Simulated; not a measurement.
# IrRu4: further runs on a relaxed guess, part 3 of 3

The task, for IrRu4: compute bands, density of states and charges, tighten the relaxation, test it by its phonons and get its elastic tensor.

DFT PBE, scalar-relativistic, plane waves, PAW.

### Step 5. Elastic constants, atoms relaxed

input.yaml

```yaml
crystal:
  lattice:
    - [-3.0226189899, 3.0226189899, 1.9119949946]
    - [3.0226189899, -3.0226189899, 1.9119949946]
    - [3.0226189899, 3.0226189899, -1.9119949946]
  atoms:
    - { symbol: Ru, position: [0.9013154275, 0.69842002, 0.5997354475] }
    - { symbol: Ru, position: [0.30157998, 0.9013154275, 0.2028954076] }
    - { symbol: Ru, position: [0.69842002, 0.0986845725, 0.7971045924] }
    - { symbol: Ru, position: [0.0986845725, 0.30157998, 0.4002645525] }
    - { symbol: Ir, position: [0.5, 0.5, 0.0] }
basis:
  ecutwfc: 420
kpoints:
  mp_grid: { grid: [12, 12, 12] }
hamiltonian:
  xc: pbe
scf:
  occupations: { method: fermi_dirac, width: 0.15 }
output:
  forces: true
  stress: true
  eigenvalues: true
elastic:
  mode: relaxed_ion
  amplitude: 0.005
  stencil: two_point
```

Command:

```
$ dft run input.yaml --threads 1 --pin off --max-ram 3072MiB --backend cpu --events-out ev --progress --plain --runs-dir out
```

The program printed:

```text
Warning: RAYON_NUM_THREADS=1 ignored (pool sized by the plan → 1); use --threads N
band count auto-derived: 51 (N_el = 81.0; filled up to band 41; 49 by the electrons, moments and atoms)
Engine: dft, x86_64-unknown-linux-gnu
Pseudopotentials: kind: paw
Pseudopotential: Ru, paw, valence charge 16, recommended cutoff 420 eV (normal), Ru.paw
Pseudopotential: Ir, paw, valence charge 17, recommended cutoff 420 eV (normal), Ir.paw
Functional definition: PBE
  parameter kappa = 0.804
  parameter beta = 0.06672455060314922
  exchange = pbe_x(kappa = kappa, mu = beta*pi^2/3)
  correlation = pbe_c(beta = beta)
Crystal: 5 atoms, lattice volume = 69.874 Å³
Basis set: ecut = 420 eV, 1359 PW (Γ), exchange–correlation on 64×64×64 points (8 copies of the dense FFT grid, shifted against one another)
Bands: 51, of which v1, the nominal top of the filled ones, is band 41 counted from 1 (40 counted from 0)
Symmetry: 8 space group operations
Space group: I4/m (ITA 87), of the structure as read, at distance tolerance 4.1e-5 Å
k-points: 242 of 1728
Non-local potential: Ru, projectors of the file, l = 0: 3, l = 1: 2, l = 2: 2, l = 3: 1
Non-local potential: Ir, projectors of the file, l = 0: 3, l = 1: 2, l = 2: 2, l = 3: 1
PAW form: soft (Blöchl's): semilocal exchange-correlation on the pseudo side does not see the compensation charge
PAW one-centre angular grid: Ru, 590 points (default); XC on 64 Gauss nodes
PAW one-centre angular grid: Ir, 590 points (default); XC on 64 Gauss nodes
Initial density: superposition of atomic densities (neutral atoms: chi_scale 0, normalization atom), corrected by the library's trained network
Initial wavefunctions: pseudopotential atomic-orbital guess
Functional: x = pbe(κ = 0.804, μ = 0.2195149727645171), c = pbe(β = 0.06672455060314922)
SCF iter   1: F=—  HF=-35450.049713 eV  |F-HF|=—  |Δ(HF+E_count)|=         —  Δρ=6.81e-3  dr2=2.70e-2  ethr=1.77e-3  ⟨swp⟩=5.3  Hψ=38991  notcnv=0  defer=12
preconditioner: auto → Kerker (q_TF=auto, 2.796 Å⁻¹)  [metal: Δε(μ)=0.004 eV  Ē_g=6.437 eV  σ=0.150 eV  W_gap=0.01  n_scr=16 (ndim 8)  ℏωp=28.4 eV  f_vac=0.000  D(μ)=5.19/eV (n_scr^D=62)]
SCF iter   2: F=—  HF=-35450.053188 eV  |F-HF|=—  |Δ(HF+E_count)|=   3.48e-3  Δρ=3.79e-3  dr2=8.86e-3  ethr=3.34e-5  ⟨swp⟩=2.3  Hψ=21925  notcnv=0  defer=12
SCF iter   3: F=—  HF=-35450.053375 eV  |F-HF|=—  |Δ(HF+E_count)|=   1.86e-4  Δρ=3.69e-4  dr2=1.08e-4  ethr=1.09e-5  ⟨swp⟩=1.2  Hψ=12379  notcnv=0  defer=12
SCF iter   4: F=—  HF=-35450.053331 eV  |F-HF|=—  |Δ(HF+E_count)|=   4.37e-5  Δρ=1.36e-4  dr2=2.32e-5  ethr=1.33e-7  ⟨swp⟩=2.1  Hψ=21793  notcnv=0  defer=12
SCF iter   5: F=—  HF=-35450.053329 eV  |F-HF|=—  |Δ(HF+E_count)|=   1.66e-6  Δρ=3.98e-5  dr2=6.61e-7  ethr=2.86e-8  ⟨swp⟩=2.4  Hψ=17338  notcnv=0  defer=12
SCF iter   6: F=—  HF=-35450.053329 eV  |F-HF|=—  |Δ(HF+E_count)|=   1.99e-8  Δρ=7.98e-6  dr2=2.40e-8  ethr=8.16e-10  ⟨swp⟩=2.4  Hψ=21725  notcnv=0  defer=12
SCF iter   7: F=—  HF=-35450.053329 eV  |F-HF|=—  |Δ(HF+E_count)|=   3.81e-9  Δρ=1.87e-6  dr2=1.68e-9  ethr=2.96e-11  ⟨swp⟩=2.3  Hψ=20738  notcnv=0  defer=12
SCF iter   8: F=—  HF=-35450.053329 eV  |F-HF|=—  |Δ(HF+E_count)|=  1.02e-10  Δρ=3.71e-7  dr2=7.50e-11  ethr=2.07e-12  ⟨swp⟩=2.2  Hψ=16940  notcnv=0  defer=12
SCF iter   9: F=—  HF=-35450.053329 eV  |F-HF|=—  |Δ(HF+E_count)|=  7.28e-12  Δρ=9.09e-8  dr2=4.02e-12  ethr=9.26e-14 (applied; sched 1.00e-12)  ⟨swp⟩=2.3  Hψ=19158  notcnv=0  defer=15
SCF iter  10: F=—  HF=-35450.053329 eV  |F-HF|=—  |Δ(HF+E_count)|=    0.00e0  Δρ=2.40e-8  dr2=2.93e-13  ethr=4.96e-15 (applied; sched 1.00e-12)  ⟨swp⟩=2.2  Hψ=19967  notcnv=0  defer=18
SCF iter  11: F=-35450.053329 eV  HF=-35450.053329 eV  |F-HF|=0.00e0  |Δ(HF+E_count)|=    0.00e0  Δρ=5.64e-9  dr2=8.85e-15  ethr=1.00e-12  ⟨swp⟩=4.4  Hψ=42700  notcnv=0
SCF 1 converged in 11 iterations: F = -35450.053329 eV  dr2 = 8.85e-15
Crystal: 5 atoms, lattice volume = 69.524 Å³
Symmetry: 4 space group operations
k-points: 476 of 1728
Initial density: handed on by an earlier stage of this run
Initial wavefunctions: pseudopotential atomic-orbital guess (no wavefunctions were taken with the density)
iter 1 solved again at ethr=1.92e-4 eV; its pass at ethr=3.10e-3 eV (dr2=1.56e-1 eV) is discarded
SCF iter   1: F=—  HF=-35450.109544 eV  |F-HF|=—  |Δ(HF+E_count)|=         —  Δρ=1.85e-2  dr2=1.59e-1  ethr=1.92e-4  ⟨swp⟩=1.0  Hψ=100995  notcnv=0
preconditioner: auto → Kerker (q_TF=auto, 2.799 Å⁻¹)  [metal: Δε(μ)=0.000 eV  Ē_g=6.510 eV  σ=0.150 eV  W_gap=0.00  n_scr=16 (ndim 8)  ℏωp=28.5 eV  f_vac=0.000  D(μ)=5.07/eV (n_scr^D=62)]
SCF iter   2: F=—  HF=-35450.058957 eV  |F-HF|=—  |Δ(HF+E_count)|=   5.06e-2  Δρ=7.41e-3  dr2=2.74e-2  ethr=1.92e-4  ⟨swp⟩=2.2  Hψ=38356  notcnv=0
SCF iter   3: F=—  HF=-35450.050119 eV  |F-HF|=—  |Δ(HF+E_count)|=   8.84e-3  Δρ=1.22e-3  dr2=4.56e-4  ethr=3.39e-5  ⟨swp⟩=3.0  Hψ=47754  notcnv=0
SCF iter   4: F=—  HF=-35450.050320 eV  |F-HF|=—  |Δ(HF+E_count)|=   2.01e-4  Δρ=1.63e-4  dr2=1.49e-5  ethr=5.63e-7  ⟨swp⟩=3.0  Hψ=45755  notcnv=0
SCF iter   5: F=—  HF=-35450.050318 eV  |F-HF|=—  |Δ(HF+E_count)|=   2.09e-6  Δρ=2.71e-5  dr2=2.94e-7  ethr=1.83e-8  ⟨swp⟩=2.4  Hψ=39244  notcnv=0
SCF iter   6: F=—  HF=-35450.050320 eV  |F-HF|=—  |Δ(HF+E_count)|=   1.73e-6  Δρ=4.87e-6  dr2=9.25e-9  ethr=3.63e-10  ⟨swp⟩=2.1  Hψ=43702  notcnv=0
SCF iter   7: F=—  HF=-35450.050320 eV  |F-HF|=—  |Δ(HF+E_count)|=  5.09e-11  Δρ=1.11e-6  dr2=6.87e-10  ethr=1.14e-11  ⟨swp⟩=2.1  Hψ=34729  notcnv=0
SCF iter   8: F=—  HF=-35450.050320 eV  |F-HF|=—  |Δ(HF+E_count)|=  8.00e-11  Δρ=2.84e-7  dr2=5.74e-11  ethr=8.49e-13 (applied; sched 1.00e-12)  ⟨swp⟩=2.5  Hψ=43675  notcnv=0
SCF iter   9: F=—  HF=-35450.050320 eV  |F-HF|=—  |Δ(HF+E_count)|=  2.18e-11  Δρ=6.57e-8  dr2=2.99e-12  ethr=7.09e-14 (applied; sched 1.00e-12)  ⟨swp⟩=2.5  Hψ=36851  notcnv=0
SCF iter  10: F=-35450.050320 eV  HF=-35450.050320 eV  |F-HF|=0.00e0  |Δ(HF+E_count)|=  7.28e-12  Δρ=1.31e-8  dr2=8.79e-14  ethr=1.00e-12  ⟨swp⟩=3.0  Hψ=98249  notcnv=0
SCF 2 converged in 10 iterations: F = -35450.050320 eV  dr2 = 8.79e-14
relax step   1: F+E_penalty+E_count = -35450.05031995 eV  Δ(F+E_penalty+E_count) = +0.000e0 eV  max|allowed force component| = 6.145e-3 eV/Å  Δτ_max = 0.0000 Å  (10 SCF iters, accepted)
Initial wavefunctions: those handed on with the density
iter 1 solved again at ethr=2.33e-9 eV; its pass at ethr=3.10e-3 eV (dr2=1.89e-6 eV) is discarded
SCF iter   1: F=—  HF=-35450.050326 eV  |F-HF|=—  |Δ(HF+E_count)|=         —  Δρ=6.94e-5  dr2=2.02e-6  ethr=2.33e-9  ⟨swp⟩=2.0  Hψ=77495  notcnv=0
preconditioner: auto → Kerker (q_TF=auto, 2.799 Å⁻¹)  [metal: Δε(μ)=0.001 eV  Ē_g=6.483 eV  σ=0.150 eV  W_gap=0.00  n_scr=16 (ndim 8)  ℏωp=28.5 eV  f_vac=0.000  D(μ)=5.14/eV (n_scr^D=62)]
SCF iter   2: F=—  HF=-35450.050326 eV  |F-HF|=—  |Δ(HF+E_count)|=   3.76e-7  Δρ=4.12e-5  dr2=7.87e-7  ethr=2.33e-9  ⟨swp⟩=1.0  Hψ=24242  notcnv=0
SCF iter   3: F=—  HF=-35450.050325 eV  |F-HF|=—  |Δ(HF+E_count)|=   1.35e-7  Δρ=6.08e-6  dr2=2.18e-8  ethr=9.72e-10  ⟨swp⟩=2.0  Hψ=33190  notcnv=0
SCF iter   4: F=—  HF=-35450.050325 eV  |F-HF|=—  |Δ(HF+E_count)|=   2.96e-9  Δρ=1.46e-6  dr2=1.15e-9  ethr=2.69e-11  ⟨swp⟩=2.0  Hψ=33962  notcnv=0
SCF iter   5: F=—  HF=-35450.050325 eV  |F-HF|=—  |Δ(HF+E_count)|=  7.28e-11  Δρ=3.24e-7  dr2=1.13e-10  ethr=1.42e-12  ⟨swp⟩=2.2  Hψ=42361  notcnv=0
SCF iter   6: F=—  HF=-35450.050325 eV  |F-HF|=—  |Δ(HF+E_count)|=  2.18e-11  Δρ=9.52e-8  dr2=3.89e-12  ethr=1.40e-13 (applied; sched 1.00e-12)  ⟨swp⟩=2.0  Hψ=33773  notcnv=0
SCF iter   7: F=—  HF=-35450.050325 eV  |F-HF|=—  |Δ(HF+E_count)|=  1.46e-11  Δρ=1.90e-8  dr2=1.44e-13  ethr=4.81e-15 (applied; sched 1.00e-12)  ⟨swp⟩=2.0  Hψ=41622  notcnv=0  defer=34
SCF iter   8: F=-35450.050325 eV  HF=-35450.050325 eV  |F-HF|=1.46e-11  |Δ(HF+E_count)|=  1.46e-11  Δρ=4.54e-9  dr2=1.23e-14  ethr=1.00e-12  ⟨swp⟩=3.6  Hψ=66887  notcnv=0
SCF 3 converged in 8 iterations: F = -35450.050325 eV  dr2 = 1.23e-14
relax step   2: F+E_penalty+E_count = -35450.05032543 eV  Δ(F+E_penalty+E_count) = -5.482e-6 eV  max|allowed force component| = 2.188e-3 eV/Å  Δτ_max = 0.0007 Å  (8 SCF iters, accepted)
SCF iter   1: F=—  HF=-35450.050326 eV  |F-HF|=—  |Δ(HF+E_count)|=         —  Δρ=2.26e-5  dr2=2.26e-7  ethr=2.74e-9  ⟨swp⟩=5.4  Hψ=71668  notcnv=0
SCF iter   2: F=—  HF=-35450.050326 eV  |F-HF|=—  |Δ(HF+E_count)|=   1.59e-7  Δρ=1.36e-5  dr2=9.28e-8  ethr=2.78e-10  ⟨swp⟩=1.0  Hψ=28084  notcnv=0
SCF iter   3: F=—  HF=-35450.050326 eV  |F-HF|=—  |Δ(HF+E_count)|=   1.37e-8  Δρ=1.88e-6  dr2=2.90e-9  ethr=1.15e-10  ⟨swp⟩=2.5  Hψ=36486  notcnv=0
SCF iter   4: F=—  HF=-35450.050326 eV  |F-HF|=—  |Δ(HF+E_count)|=  5.17e-10  Δρ=4.75e-7  dr2=1.29e-10  ethr=3.58e-12  ⟨swp⟩=2.0  Hψ=33925  notcnv=0
SCF iter   5: F=—  HF=-35450.050326 eV  |F-HF|=—  |Δ(HF+E_count)|=  2.91e-11  Δρ=1.08e-7  dr2=9.20e-12  ethr=1.59e-13 (applied; sched 1.00e-12)  ⟨swp⟩=2.4  Hψ=43341  notcnv=0
SCF iter   6: F=—  HF=-35450.050326 eV  |F-HF|=—  |Δ(HF+E_count)|=  1.46e-11  Δρ=3.37e-8  dr2=5.62e-13  ethr=1.14e-14 (applied; sched 1.00e-12)  ⟨swp⟩=2.0  Hψ=34265  notcnv=0  defer=29
SCF iter   7: F=-35450.050326 eV  HF=-35450.050326 eV  |F-HF|=0.00e0  |Δ(HF+E_count)|=    0.00e0  Δρ=6.50e-9  dr2=2.68e-14  ethr=1.00e-12  ⟨swp⟩=4.0  Hψ=84925  notcnv=0
SCF 4 converged in 7 iterations: F = -35450.050326 eV  dr2 = 2.68e-14
relax step   3: F+E_penalty+E_count = -35450.05032607 eV  Δ(F+E_penalty+E_count) = -6.358e-7 eV  max|allowed force component| = 1.846e-4 eV/Å  Δτ_max = 0.0002 Å  (7 SCF iters, accepted)
[... 15 lines left out ...]
relax step   4: F+E_penalty+E_count = -35450.05032607 eV  Δ(F+E_penalty+E_count) = -6.185e-9 eV  max|allowed force component| = 4.305e-5 eV/Å  Δτ_max = 0.0000 Å  (10 SCF iters, accepted)
[... 32 lines left out ...]
relax step   1: F+E_penalty+E_count = -35450.05038470 eV  Δ(F+E_penalty+E_count) = +0.000e0 eV  max|allowed force component| = 5.750e-3 eV/Å  Δτ_max = 0.0000 Å  (11 SCF iters, accepted)
[... 11 lines left out ...]
relax step   2: F+E_penalty+E_count = -35450.05039051 eV  Δ(F+E_penalty+E_count) = -5.808e-6 eV  max|allowed force component| = 6.620e-4 eV/Å  Δτ_max = 0.0006 Å  (8 SCF iters, accepted)
SCF iter   1: F=—  HF=-35450.050391 eV  |F-HF|=—  |Δ(HF+E_count)|=         —  Δρ=8.88e-6  dr2=3.50e-8  ethr=3.89e-10  ⟨swp⟩=6.2  Hψ=105060  notcnv=0
SCF iter   2: F=—  HF=-35450.050391 eV  |F-HF|=—  |Δ(HF+E_count)|=   7.47e-7  Δρ=5.29e-6  dr2=1.56e-8  ethr=4.33e-11  ⟨swp⟩=2.4  Hψ=44604  notcnv=0
SCF iter   3: F=—  HF=-35450.050391 eV  |F-HF|=—  |Δ(HF+E_count)|=   1.91e-9  Δρ=7.54e-7  dr2=5.10e-10  ethr=1.93e-11  ⟨swp⟩=2.6  Hψ=35408  notcnv=0
SCF iter   4: F=—  HF=-35450.050391 eV  |F-HF|=—  |Δ(HF+E_count)|=  9.46e-11  Δρ=2.07e-7  dr2=1.83e-11  ethr=6.29e-13 (applied; sched 1.00e-12)  ⟨swp⟩=2.0  Hψ=34188  notcnv=0
SCF iter   5: F=—  HF=-35450.050391 eV  |F-HF|=—  |Δ(HF+E_count)|=  7.28e-12  Δρ=4.47e-8  dr2=1.45e-12  ethr=2.26e-14 (applied; sched 1.00e-12)  ⟨swp⟩=2.4  Hψ=43257  notcnv=0  defer=4
iter 6 did not close the SCF: its close was put off for the readings that it lacked (scf_convergence_deferred on its scf_iter line)
SCF iter   6: F=-35450.050391 eV  HF=-35450.050391 eV  |F-HF|=1.46e-11  |Δ(HF+E_count)|=    0.00e0  Δρ=1.35e-8  dr2=8.65e-14  ethr=1.78e-15 (applied; sched 1.00e-12)  ⟨swp⟩=2.5  Hψ=36350  notcnv=0  defer=33
iter 7 did not close the SCF: its close was put off for the readings that it lacked (scf_convergence_deferred on its scf_iter line)
SCF iter   7: F=-35450.050391 eV  HF=-35450.050391 eV  |F-HF|=0.00e0  |Δ(HF+E_count)|=  7.28e-12  Δρ=2.96e-9  dr2=4.76e-15  ethr=1.23e-16 (applied; sched 1.00e-12)  ⟨swp⟩=2.4  Hψ=39437  notcnv=0  defer=33
iter 8 did not close the SCF: its close was put off for the readings that it lacked (scf_convergence_deferred on its scf_iter line)
SCF iter   8: F=-35450.050391 eV  HF=-35450.050391 eV  |F-HF|=0.00e0  |Δ(HF+E_count)|=    0.00e0  Δρ=6.19e-10  dr2=2.75e-16  ethr=1.23e-16 (applied; sched 1.00e-12)  ⟨swp⟩=1.0  Hψ=24243  notcnv=0  defer=33
iter 9 did not close the SCF: its close was put off for the readings that it lacked (scf_convergence_deferred on its scf_iter line)
SCF iter   9: F=-35450.050391 eV  HF=-35450.050391 eV  |F-HF|=7.28e-12  |Δ(HF+E_count)|=  7.28e-12  Δρ=1.60e-10  dr2=1.12e-17  ethr=1.23e-16 (applied; sched 1.00e-12)  ⟨swp⟩=1.0  Hψ=24243  notcnv=0  defer=33
SCF iter  10: F=-35450.050391 eV  HF=-35450.050391 eV  |F-HF|=0.00e0  |Δ(HF+E_count)|=    0.00e0  Δρ=4.26e-11  dr2=6.84e-19  ethr=1.00e-12  ⟨swp⟩=1.1  Hψ=50487  notcnv=0
SCF 9 converged in 10 iterations: F = -35450.050391 eV  dr2 = 6.84e-19
relax step   3: F+E_penalty+E_count = -35450.05039059 eV  Δ(F+E_penalty+E_count) = -7.729e-8 eV  max|allowed force component| = 4.733e-5 eV/Å  Δτ_max = 0.0001 Å  (10 SCF iters, accepted)
iter 1 solved again at ethr=1.00e-12 eV; its pass at ethr=3.10e-3 eV (dr2=1.53e-11 eV) is discarded
SCF iter   1: F=—  HF=-35450.050391 eV  |F-HF|=—  |Δ(HF+E_count)|=         —  Δρ=3.87e-7  dr2=1.55e-11  ethr=1.00e-12  ⟨swp⟩=2.0  Hψ=92667  notcnv=0
SCF iter   2: F=—  HF=-35450.050391 eV  |F-HF|=—  |Δ(HF+E_count)|=   7.45e-7  Δρ=1.75e-7  dr2=3.03e-12  ethr=1.92e-14 (applied; sched 1.00e-12)  ⟨swp⟩=3.0  Hψ=66486  notcnv=0
SCF iter   3: F=—  HF=-35450.050391 eV  |F-HF|=—  |Δ(HF+E_count)|=  1.46e-11  Δρ=1.20e-7  dr2=1.41e-12  ethr=3.74e-15 (applied; sched 1.00e-12)  ⟨swp⟩=1.0  Hψ=24276  notcnv=0
SCF iter   4: F=—  HF=-35450.050391 eV  |F-HF|=—  |Δ(HF+E_count)|=  7.28e-12  Δρ=6.40e-8  dr2=4.19e-13  ethr=1.75e-15 (applied; sched 1.00e-12)  ⟨swp⟩=1.0  Hψ=24276  notcnv=0
SCF iter   5: F=—  HF=-35450.050391 eV  |F-HF|=—  |Δ(HF+E_count)|=  7.28e-12  Δρ=5.19e-8  dr2=2.79e-13  ethr=5.18e-16 (applied; sched 1.00e-12)  ⟨swp⟩=1.0  Hψ=24276  notcnv=0
SCF iter   6: F=—  HF=-35450.050391 eV  |F-HF|=—  |Δ(HF+E_count)|=  7.28e-12  Δρ=4.16e-8  dr2=1.80e-13  ethr=3.45e-16 (applied; sched 1.00e-12)  ⟨swp⟩=1.0  Hψ=24276  notcnv=0
SCF iter   7: F=—  HF=-35450.050391 eV  |F-HF|=—  |Δ(HF+E_count)|=  7.28e-12  Δρ=3.15e-8  dr2=1.03e-13  ethr=2.23e-16 (applied; sched 1.00e-12)  ⟨swp⟩=1.0  Hψ=24276  notcnv=0
iter 8 did not close the SCF: its close was put off for the readings that it lacked (scf_convergence_deferred on its scf_iter line)
SCF iter   8: F=-35450.050391 eV  HF=-35450.050391 eV  |F-HF|=7.28e-12  |Δ(HF+E_count)|=  7.28e-12  Δρ=2.60e-8  dr2=7.05e-14  ethr=1.28e-16 (applied; sched 1.00e-12)  ⟨swp⟩=1.0  Hψ=24276  notcnv=0
iter 9 did not close the SCF: its close was put off for the readings that it lacked (scf_convergence_deferred on its scf_iter line)
SCF iter   9: F=-35450.050391 eV  HF=-35450.050391 eV  |F-HF|=0.00e0  |Δ(HF+E_count)|=  7.28e-12  Δρ=1.40e-8  dr2=2.04e-14  ethr=1.23e-16 (applied; sched 1.00e-12)  ⟨swp⟩=1.0  Hψ=24276  notcnv=0
iter 10 did not close the SCF: its close was put off for the readings that it lacked (scf_convergence_deferred on its scf_iter line)
SCF iter  10: F=-35450.050391 eV  HF=-35450.050391 eV  |F-HF|=7.28e-12  |Δ(HF+E_count)|=    0.00e0  Δρ=2.30e-10  dr2=1.98e-17  ethr=1.23e-16 (applied; sched 1.00e-12)  ⟨swp⟩=1.0  Hψ=24276  notcnv=0
iter 11 did not close the SCF: its close was put off for the readings that it lacked (scf_convergence_deferred on its scf_iter line)
SCF iter  11: F=-35450.050391 eV  HF=-35450.050391 eV  |F-HF|=7.28e-12  |Δ(HF+E_count)|=    0.00e0  Δρ=9.41e-11  dr2=4.07e-18  ethr=1.23e-16 (applied; sched 1.00e-12)  ⟨swp⟩=1.0  Hψ=24276  notcnv=0
Step cancelled. What follows is not a result of the run: it is the report of the last solve that finished, which converged after 10 SCF iterations.
Free energy (F): -35450.050391 eV
Harris-Foulkes:  -35450.050391 eV  (|F-HF|=0.00e0)
Internal energy: -35449.661009 eV  (E = F + TS)
E sigma→0 (E₀):  -35449.855700 eV
Entropy (-TS):   -0.389382 eV (-77.876 meV/atom)
Fermi energy:    23.168494 eV
--- Per-component energies (eV) ---
  E_band       = -348.047819
  E_kinetic    = 2675.429601
  E_local      = -6228.893206  (includes V_loc(G=0)·N_el)
  E_nonlocal   = 1445.285719
  E_hartree    = 2066.821177
  E_xc         = -1028.923654
  E_vxc        = -1255.349991  (∫ρ·V_xc dr)
  E_paw        = -23066.101749  (= ΣΔE_a)
  E_vpaw       = -1118.161638  (= ΣTr[D̂ρ^β])
  E_aug_tail   = -0.000657  (compensation charges beyond the density's cutoff)
  E_ewald      = -11313.278240
  E_smearing   = -0.389382  (= −TS)
  E_closure    = 0.000000  (closes the sum)
  Σ components = -35450.050391   (vs F -35450.050391, Δ=0.00e0)
--- Forces (eV/Å), atoms counted from 1 ---
  atom   1  Ru     0.00000301     0.00001872    -0.00000000
  atom   2  Ru     0.00004733     0.00003973     0.00000000
  atom   3  Ru    -0.00004733    -0.00003973    -0.00000000
  atom   4  Ru    -0.00000301    -0.00001872     0.00000000
  atom   5  Ir     0.00000000     0.00000000     0.00000000
  max |Σ_I F_I| component: 1.02e-20 eV/Å
End of that report.
Error: SIGTERM received: cancelled by the caller after 11 completed SCF iterations
```

Run time: 15 min. Hardware: 1 thread of AMD EPYC 7R43 (Zen 3), shared host.

It was stopped at the time limit.

### Step 6. Summary of results

This closing draws on all 3 parts.

```
                 quantity                 value
                      gap          none (metal)
states at the Fermi level  4.97 per eV per cell
            Bader charges  Ru +0.10, Ir -0.38 e
```

**Reading.** It comes out metallic. Of the projected weight within 0.25 eV of the Fermi level, the largest part is Ru 4d (82 %). Bader charges reach 0.4 e, so charge transfer in this metal is small. Spin-orbit coupling is left out, which matters for the bands of Ir.
